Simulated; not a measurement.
# SiBH5Se: geometry optimisation

Aim: relax SiBH5Se at this level.

Computed with an electronic-structure code. Level: RKS PBE-D4/def2-SVP.

**1. The starting structure**

SMILES `[SiH3]B[SeH]`, 8 atoms, charge 0, spin multiplicity 1.

Atoms are counted from 1 here; the program's logs count them from 0.

Bond lengths: Si1–B2 2.010 Å, Si1–H4 1.509 Å, Si1–H5 1.510 Å, Si1–H6 1.510 Å, B2–Se3 1.907 Å, B2–H7 1.216 Å, Se3–H8 1.491 Å. Angles: B2–Si1–H4 112.1°, B2–Si1–H5 110.4°, B2–Si1–H6 110.9°, H4–Si1–H5 108.0°, H4–Si1–H6 108.1°, H5–Si1–H6 107.0°, Si1–B2–Se3 124.6°, Si1–B2–H7 122.9°, Se3–B2–H7 112.6°, B2–Se3–H8 98.5°.

Coordinates:

| atom | x (Å) | y (Å) | z (Å) |
| --- | --- | --- | --- |
| Si1 | -0.39232 | 0.81244 | -0.60872 |
| B2 | 0.53683 | -0.11632 | 0.91257 |
| Se3 | 0.71560 | -2.00795 | 1.07792 |
| H4 | -0.97431 | -0.16413 | -1.60122 |
| H5 | 0.57200 | 1.70964 | -1.34681 |
| H6 | -1.51188 | 1.68897 | -0.10110 |
| H7 | 1.05420 | 0.48395 | 1.83515 |
| H8 | -0.00011 | -2.40660 | -0.16779 |

**2. Relaxation**

The input, input.yaml:

```yaml
crystal:
  periodic: [false, false, false]
  atoms:
    - { symbol: Si, position_ang: [-0.39232, 0.81244, -0.608723] }
    - { symbol: B, position_ang: [0.536835, -0.116321, 0.912571] }
    - { symbol: Se, position_ang: [0.715598, -2.007953, 1.077919] }
    - { symbol: H, position_ang: [-0.974307, -0.164133, -1.601221] }
    - { symbol: H, position_ang: [0.572, 1.709639, -1.34681] }
    - { symbol: H, position_ang: [-1.511885, 1.688968, -0.101101] }
    - { symbol: H, position_ang: [1.054197, 0.483953, 1.835153] }
    - { symbol: H, position_ang: [-0.000108, -2.406603, -0.167788] }
basis:
  gaussian: { orbitals: def2-SVP }
hamiltonian:
  xc: pbe
  dispersion: d4
output:
  forces: true
relax:
  f_tol: 0.003
  max_steps: 120
```

Started as:

```sh
$ dft run input.yaml --threads 1 --pin off --max-ram 2560MiB --backend cpu --events-out ev --progress --plain --runs-dir out
```

What it wrote:

```text
Warning: RAYON_NUM_THREADS=1 ignored (pool sized by the plan → 1); use --threads N
The last accepted step is kept in <dir> (removed where the run ends without a failure and the disk answers)
Engine: dft, x86_64-unknown-linux-gnu
Functional definition: PBE
  parameter kappa = 0.804
  parameter beta = 0.06672455060314922
  exchange = pbe_x(kappa = kappa, mu = beta*pi^2/3)
  correlation = pbe_c(beta = beta)
986 factors; their error is unknown
mean field evaluation 1: about -73954.5258 eV, gradient 3.5e1 eV
mean field evaluation 2: about -73947.1864 eV, gradient 5.6e1 eV
mean field evaluation 4: about -73958.7249 eV, gradient 1.5e0 eV
mean field evaluation 8: about -73958.7303 eV, gradient 2.9e-2 eV
mean field evaluation 16: about -73958.5968 eV, gradient 1.1e-5 eV
mean field -73958.59684879 eV, -2717.9283032556 hartree, gradient 1.1e-5 eV, S^2 0.000000; 0 other end points of the search recorded, 0 dependent functions left out
the calculation of the forces begins
reference -73958.59688197 eV, -2717.9283044748 hartree; 29, 29 occupied and 60, 60 virtual orbitals, 986 factors
relax step   1: F+E_penalty+E_count = -73958.75925333 eV  Δ(F+E_penalty+E_count) = +0.000e0 eV  max|allowed force component| = 8.834e-3 eV/Å  Δτ_max = 0.0000 Å  (26 SCF iters, accepted)
these checks for a lower state are left out or cut short: starts, cluster_reference, orbital_swaps, neighbouring_geometries, increment
986 factors; their error is unknown
mean field -73958.59687203 eV, -2717.9283041097 hartree, gradient 7.7e-5 eV, S^2 0.000000; 0 other end points of the search recorded, 0 dependent functions left out
the calculation of the forces begins
reference -73958.59690521 eV, -2717.9283053288 hartree; 29, 29 occupied and 60, 60 virtual orbitals, 986 factors
relax step   2: F+E_penalty+E_count = -73958.75928146 eV  Δ(F+E_penalty+E_count) = -2.813e-5 eV  max|allowed force component| = 5.934e-3 eV/Å  Δτ_max = 0.0036 Å  (19 SCF iters, accepted)
these checks for a lower state are left out or cut short: starts, cluster_reference, orbital_swaps, neighbouring_geometries, increment
986 factors; their error is unknown
mean field -73958.59686222 eV, -2717.9283037489 hartree, gradient 6.5e-5 eV, S^2 0.000000; 0 other end points of the search recorded, 0 dependent functions left out
the calculation of the forces begins
reference -73958.59689539 eV, -2717.9283049680 hartree; 29, 29 occupied and 60, 60 virtual orbitals, 986 factors
relax step   3: F+E_penalty+E_count = -73958.75929009 eV  Δ(F+E_penalty+E_count) = -8.629e-6 eV  max|allowed force component| = 2.339e-3 eV/Å  Δτ_max = 0.0012 Å  (18 SCF iters, accepted)
these checks for a lower state are left out or cut short: starts, cluster_reference, orbital_swaps, neighbouring_geometries, increment
986 factors; their error is unknown
mean field -73958.59682961 eV, -2717.9283025506 hartree, gradient 1.2e-5 eV, S^2 0.000000; 0 other end points of the search recorded, 0 dependent functions left out
the calculation of the forces begins
reference -73958.59686278 eV, -2717.9283037697 hartree; 29, 29 occupied and 60, 60 virtual orbitals, 986 factors
relax step   4: F+E_penalty+E_count = -73958.75930190 eV  Δ(F+E_penalty+E_count) = -1.181e-5 eV  max|allowed force component| = 2.756e-3 eV/Å  Δτ_max = 0.0036 Å  (22 SCF iters, accepted)
these checks for a lower state are left out or cut short: starts, cluster_reference, orbital_swaps, neighbouring_geometries, increment
986 factors; their error is unknown
mean field evaluation 32: about -73958.7325 eV, gradient 1.6e-1 eV
mean field -73958.59681562 eV, -2717.9283020367 hartree, gradient 1.5e-5 eV, S^2 0.000000; 0 other end points of the search recorded, 0 dependent functions left out
the calculation of the forces begins
reference -73958.59684880 eV, -2717.9283032558 hartree; 29, 29 occupied and 60, 60 virtual orbitals, 986 factors
relax step   5: F+E_penalty+E_count = -73958.75931032 eV  Δ(F+E_penalty+E_count) = -8.423e-6 eV  max|allowed force component| = 3.733e-3 eV/Å  Δτ_max = 0.0033 Å  (22 SCF iters, accepted)
these checks for a lower state are left out or cut short: starts, cluster_reference, orbital_swaps, neighbouring_geometries, increment
986 factors; their error is unknown
mean field -73958.59680798 eV, -2717.9283017559 hartree, gradient 1.4e-5 eV, S^2 0.000000; 0 other end points of the search recorded, 0 dependent functions left out
the calculation of the forces begins
reference -73958.59684115 eV, -2717.9283029749 hartree; 29, 29 occupied and 60, 60 virtual orbitals, 986 factors
relax step   6: F+E_penalty+E_count = -73958.75932503 eV  Δ(F+E_penalty+E_count) = -1.471e-5 eV  max|allowed force component| = 2.855e-3 eV/Å  Δτ_max = 0.0082 Å  (22 SCF iters, accepted)
these checks for a lower state are left out or cut short: starts, cluster_reference, orbital_swaps, neighbouring_geometries, increment
986 factors; their error is unknown
mean field -73958.59682998 eV, -2717.9283025642 hartree, gradient 1.0e-5 eV, S^2 0.000000; 0 other end points of the search recorded, 0 dependent functions left out
the calculation of the forces begins
reference -73958.59686315 eV, -2717.9283037833 hartree; 29, 29 occupied and 60, 60 virtual orbitals, 986 factors
relax step   7: F+E_penalty+E_count = -73958.75933227 eV  Δ(F+E_penalty+E_count) = -7.236e-6 eV  max|allowed force component| = 2.898e-3 eV/Å  Δτ_max = 0.0064 Å  (22 SCF iters, accepted)
986 factors; their error is unknown
mean field evaluation 64: about -73958.5968 eV, gradient 1.9e-3 eV
mean field -73958.59682998 eV, -2717.9283025642 hartree, gradient 1.1e-5 eV, S^2 0.000000; 1 other end points of the search recorded, 0 dependent functions left out
the calculation of the forces begins
reference -73958.59686315 eV, -2717.9283037833 hartree; 29, 29 occupied and 60, 60 virtual orbitals, 986 factors
Total energy: -73958.75936544 eV, -2717.9342756324 hartree
Atom 0 at    -0.387708     0.811381    -0.609658 Å, force     0.000670     0.001321    -0.000649 eV/Å
Atom 1 at     0.544651    -0.115455     0.911558 Å, force    -0.002747    -0.002898     0.000563 eV/Å
Atom 2 at     0.705321    -2.008502     1.081721 Å, force     0.001217     0.002560     0.000349 eV/Å
Atom 3 at    -0.954848    -0.167441    -1.608856 Å, force     0.000428     0.000576     0.000187 eV/Å
Atom 4 at     0.563669     1.726702    -1.341825 Å, force    -0.000601    -0.000329     0.000321 eV/Å
Atom 5 at    -1.521580     1.668569    -0.101219 Å, force     0.001221    -0.000924     0.000390 eV/Å
Atom 6 at     1.070125     0.483840     1.829740 Å, force     0.000390     0.000482    -0.000947 eV/Å
Atom 7 at    -0.019621    -2.399104    -0.161461 Å, force    -0.000577    -0.000789    -0.000215 eV/Å
Dipole moment:    -0.004379    -0.180518    -0.016929 e Å
```

It took 13 s on 1 thread of Intel Xeon Platinum 8375C at 2.90GHz (Ice Lake), shared host; peak memory 0.16 GiB.

Relaxation path:

| step | energy from step 1 (eV) | largest force component (eV/Å) |
| --- | --- | --- |
| 1 | 0.0000 | 0.0088 |
| 2 | 0.0000 | 0.0059 |
| 3 | 0.0000 | 0.0023 |
| 4 | 0.0000 | 0.0028 |
| 5 | -0.0001 | 0.0037 |
| 6 | -0.0001 | 0.0029 |
| 7 | -0.0001 | 0.0029 |

Bond lengths before and after, largest changes first:

| bond | before (Å) | after (Å) | change (Å) |
| --- | --- | --- | --- |
| Si1–B2 | 2.010 | 2.011 | +0.001 |
| B2–H7 | 1.216 | 1.216 | -0.000 |
| Se3–H8 | 1.491 | 1.491 | +0.000 |
| Si1–H4 | 1.509 | 1.509 | +0.000 |
| B2–Se3 | 1.907 | 1.907 | +0.000 |
| Si1–H5 | 1.510 | 1.510 | -0.000 |
| Si1–H6 | 1.510 | 1.510 | -0.000 |

**3. What came out**

```
             quantity      value
        energy gained  0.0001 eV
root mean square move    0.017 Å
        dipole moment     0.87 D
```

**Reading.** Bond lengths: Si1–B2 2.011 Å, Si1–H4 1.509 Å, Si1–H5 1.510 Å, Si1–H6 1.510 Å, B2–Se3 1.907 Å, B2–H7 1.216 Å, Se3–H8 1.491 Å. Angles: B2–Si1–H4 112.1°, B2–Si1–H5 110.7°, B2–Si1–H6 110.8°, H4–Si1–H5 108.0°, H4–Si1–H6 108.0°, H5–Si1–H6 107.0°, Si1–B2–Se3 124.3°, Si1–B2–H7 123.0°, Se3–B2–H7 112.7°, B2–Se3–H8 98.3°. No frequencies were computed here.
